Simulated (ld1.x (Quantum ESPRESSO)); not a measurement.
# Europium: generating and testing a TM potential

Task: generate the file, and judge it by its errors in other configurations, its logarithmic derivatives, its ghosts and its cutoff.

Program: ld1.x (Quantum ESPRESSO) 7.5. Reference atom: PBEsol, scalar-relativistic, spherical and spin-unpolarised. All values are calculated.

## Step 1: Settings

The settings as typed:

- element: europium (Eu, Z = 63)
- type: norm-conserving Troullier–Martins (Kleinman–Bylander form)
- frozen core: [Kr] 4d10
- valence charge: 17
- reference configuration: 4f7 5s2 5p6 5d0 6s1 6p0 (charge +1)
- partial waves: 5p (bound): rc 1.75 bohr; 5d (bound, empty): rc 3.00 bohr; 4f (bound): rc 0.90 bohr; 5s (bound): rc 1.35 bohr
- occupied shells without a wave: 6s
- local potential: the s channel
- core correction: a·sin(br)/r model core, default radius (core density twice the valence density)

The outer shells as boxes (Hund's rule for the drawing; the calculation is spin-unpolarised):

```
[Kr] core
4d [↑↓][↑↓][↑↓][↑↓][↑↓]
4f [↑ ][↑ ][↑ ][↑ ][↑ ][↑ ][↑ ]
5s [↑↓]
5p [↑↓][↑↓][↑↓]
5d [  ][  ][  ][  ][  ]
6s [↑ ]
6p [  ][  ][  ]
```

## Step 2: Generating the potential

The input, Eu.in:

```
 &input
   title='Eu', zed=63., rel=1, dft='PBESOL', iswitch=3,
   config='[Xe] 4f7 5d0 6s1 6p0',
   nld=4, rlderiv=3.25, eminld=-6.0, emaxld=5.0, deld=0.02
 /
 &inputp
   pseudotype=2, tm=.true., lloc=0,
   nlcc=.true.,
   file_pseudopw='Eu.UPF', file_wfcaegen='ae.wfc', file_wfcncgen='nc.wfc', file_beta='beta', file_chi='chi'
 /
4
5P  2  1   6.00   0.00  1.75  1.75  0.0
5D  3  2   0.00   0.00  3.00  3.00  0.0
4F  4  3   7.00   0.00  0.90  0.90  0.0
5S  1  0   2.00   0.00  1.35  1.35  0.0
 &test
   configts(1)='4f7 5s2 5p6 5d0 6s1 6p0'
 /
```

Started as:

```
$ ld1.x < Eu.in > Eu.out
```

The output, Eu.out (without the banner and most projector matrices):

```text
     Program LD1 v.7.5
     --------------------------- All-electron run ----------------------------

     Eu
     scalar relativistic calculation

     atomic number is 63.00
     dft =PBESOL   lsd =0 sic =0 latt =0  beta=0.20 tr2=1.0E-14
     Exchange-correlation= PBESOL
                           (   1   4  10   8   0   0   0)
     mesh =1261 r(mesh) = 100.16965 a.u. xmin = -7.00 dx = 0.01250
     1 Ry =  13.60569312 eV, c = 137.03599908

     n l     nl                  e(Ry)          e(Ha)          e(eV)
     1 0     1S 1( 2.00)     -3554.1885     -1777.0942    -48357.1974
     2 0     2S 1( 2.00)      -584.0448      -292.0224     -7946.3342
     2 1     2P 1( 6.00)      -520.4594      -260.2297     -7081.2110
     3 0     3S 1( 2.00)      -128.8572       -64.4286     -1753.1915
     3 1     3P 1( 6.00)      -109.0725       -54.5363     -1484.0074
     4 0     4S 1( 2.00)       -25.9265       -12.9633      -352.7484
     4 1     4P 1( 6.00)       -19.4185        -9.7093      -264.2023
     3 2     3D 1(10.00)       -82.6157       -41.3078     -1124.0432
     5 0     5S 1( 2.00)        -3.7457        -1.8728       -50.9625
     5 1     5P 1( 6.00)        -2.2079        -1.1040       -30.0402
     4 2     4D 1(10.00)       -10.3558        -5.1779      -140.8979
     4 3     4F 1( 7.00)        -0.6580        -0.3290        -8.9526
     5 2     5D 1( 0.00)        -0.5249        -0.2625        -7.1419
     6 0     6S 1( 1.00)        -0.6263        -0.3131        -8.5209
     6 1     6P 1( 0.00)        -0.3899        -0.1950        -5.3049

     final scf error:  8.7E-15 reached in  35 iterations

     Etot =  -21680.166761 Ry,  -10840.083381 Ha, -294973.695806 eV

     Ekin =   23226.856216 Ry,   11613.428108 Ha,  316017.477889 eV
     Encl =  -52826.108003 Ry,  -26413.054001 Ha, -718735.814366 eV
     Eh   =    8395.253723 Ry,    4197.626861 Ha,  114223.245840 eV
     Exc  =    -476.168697 Ry,    -238.084349 Ha,   -6478.605169 eV

     normalization and overlap integrals

     s(1S/1S) =  1.000000  <r> =   0.0223  <r2> =    0.0007  r(max) =   0.0142
     s(2S/2S) =  1.000000  <r> =   0.0951  <r2> =    0.0107  r(max) =   0.0806
     s(2P/2P) =  1.000000  <r> =   0.0839  <r2> =    0.0086  r(max) =   0.0652
     s(3S/3S) =  1.000000  <r> =   0.2497  <r2> =    0.0712  r(max) =   0.2304
     s(3P/3P) =  1.000000  <r> =   0.2481  <r2> =    0.0713  r(max) =   0.2247
     s(4S/4S) =  1.000000  <r> =   0.5662  <r2> =    0.3618  r(max) =   0.5256
     s(4P/4P) =  1.000000  <r> =   0.5996  <r2> =    0.4090  r(max) =   0.5526
     s(3D/3D) =  1.000000  <r> =   0.2260  <r2> =    0.0600  r(max) =   0.1839
     s(5S/5S) =  1.000000  <r> =   1.3801  <r2> =    2.1443  r(max) =   1.2298
     s(5P/5P) =  1.000000  <r> =   1.6255  <r2> =    3.0054  r(max) =   1.4111
     s(4D/4D) =  1.000000  <r> =   0.6544  <r2> =    0.4972  r(max) =   0.5737
     s(4F/4F) =  1.000000  <r> =   0.9668  <r2> =    1.2898  r(max) =   0.5956
     s(5D/5D) =  1.000000  <r> =   2.8066  <r2> =    9.4567  r(max) =   2.0790
     s(6S/6S) =  1.000000  <r> =   3.8466  <r2> =   16.6314  r(max) =   3.3850
     s(6P/6P) =  1.000000  <r> =   4.9266  <r2> =   27.3049  r(max) =   4.2925

     ------------------------ End of All-electron run ------------------------

     --------------------- Generating NC pseudopotential ---------------------

      Generating local pot.: lloc=0, matching radius rcloc =   1.3500

      Computing core charge for nlcc:

       r > 0.87 : true rho core
       r < 0.87 : rho core = a sin(br)/r    a=  34.82  b=   3.06

      Integrated core pseudo-charge :  14.00

      Wfc   5P  rcut= 1.745  Using Troullier-Martins method

      Wfc   5D  rcut= 3.025  Using Troullier-Martins method

      Wfc   4F  rcut= 0.911  Using Troullier-Martins method

     ------------------- End of pseudopotential generation -------------------

     [... the all-electron block is printed once more ...]


     Computing logarithmic derivative in   3.24020
     Computing logarithmic derivative in   3.24020
     Computing the partial wave expansion
       no projector for channel:   0
     R is outside the sphere for l=    1 j= 0.00
     R is outside the sphere for l=    2 j= 0.00
     R is outside the sphere for l=    3 j= 0.00

     ---------------------- Testing the pseudopotential ----------------------

     Eu
     scalar relativistic calculation

     atomic number is 63.00   valence charge is 17.00
     dft =PBESOL   lsd =0 sic =0 latt =0  beta=0.20 tr2=1.0E-14
     mesh =1261 r(mesh) = 100.16965 xmin = -7.00 dx = 0.01250

     n l     nl             e AE (Ry)        e PS (Ry)    De AE-PS (Ry)
     4 3     4F   1( 7.00)       -0.65801       -0.65780       -0.00020
     1 0     5S   1( 2.00)       -3.74567       -3.74571        0.00004
     2 1     5P   1( 6.00)       -2.20792       -2.20793        0.00001
     3 2     5D   1( 0.00)       -0.52492       -0.52492        0.00000
     2 0     6S   1( 1.00)       -0.62627       -0.62970        0.00343
     3 1     6P   1( 0.00)       -0.38991       -0.39072        0.00081

     eps = 3.5E-15  iter = 15

     Etot =  -21680.166761 Ry,  -10840.083381 Ha, -294973.695806 eV
     Etotps =  -220.928629 Ry,    -110.464315 Ha,   -3005.887130 eV

     Ekin =     235.045860 Ry,     117.522930 Ha,    3197.961845 eV
     Encl =    -347.672973 Ry,    -173.836486 Ha,   -4730.331776 eV
     Ehrt =     167.764371 Ry,      83.882185 Ha,    2282.550544 eV
     Ecxc =     -59.976598 Ry,     -29.988299 Ha,    -816.023193 eV
     (Ecc =     -30.981941 Ry,     -15.490970 Ha,    -421.530777 eV)
     Epseu=    -216.089289 Ry,    -108.044644 Ha,   -2940.044549 eV

     ---------------------- End of pseudopotential test ----------------------
```

Run time: 2.6 s. Hardware: 1 thread of Neoverse-V1, shared host. (Generation and the later configuration tests together.)

All-electron and pseudo partial waves u(r) = r·R(r), from the program's wave files:

```csv
r (bohr),5p AE,5p PS,4f AE,4f PS
0.150,0.2654,0.0160,0.1877,0.0555
0.300,-0.0675,0.0644,0.6614,0.4999
0.450,-0.4543,0.1459,0.9557,1.0044
0.600,-0.2986,0.2606,1.0270,1.0811
0.750,0.0828,0.4048,0.9767,0.9823
0.900,0.4443,0.5663,0.8805,0.8805
1.050,0.7003,0.7209,0.7752,0.7752
1.200,0.8457,0.8384,0.6755,0.6755
1.350,0.9019,0.8966,0.5863,0.5863
1.500,0.8956,0.8946,0.5084,0.5084
1.650,0.8493,0.8492,0.4411,0.4411
1.800,0.7803,0.7803,0.3834,0.3834
1.950,0.7009,0.7009,0.3340,0.3340
2.100,0.6189,0.6189,0.2916,0.2916
2.250,0.5394,0.5394,0.2552,0.2552
2.400,0.4655,0.4655,0.2239,0.2239
2.550,0.3985,0.3985,0.1969,0.1969
2.700,0.3389,0.3389,0.1736,0.1736
2.850,0.2868,0.2868,0.1534,0.1534
3.000,0.2417,0.2417,0.1359,0.1359
3.150,0.2030,0.2030,0.1207,0.1207
3.300,0.1700,0.1700,0.1073,0.1073
3.450,0.1420,0.1420,0.0957,0.0957
3.600,0.1184,0.1184,0.0854,0.0854
3.750,0.0985,0.0985,0.0763,0.0763
3.900,0.0818,0.0818,0.0683,0.0683
```

(Part 1 of 2 ends here.)
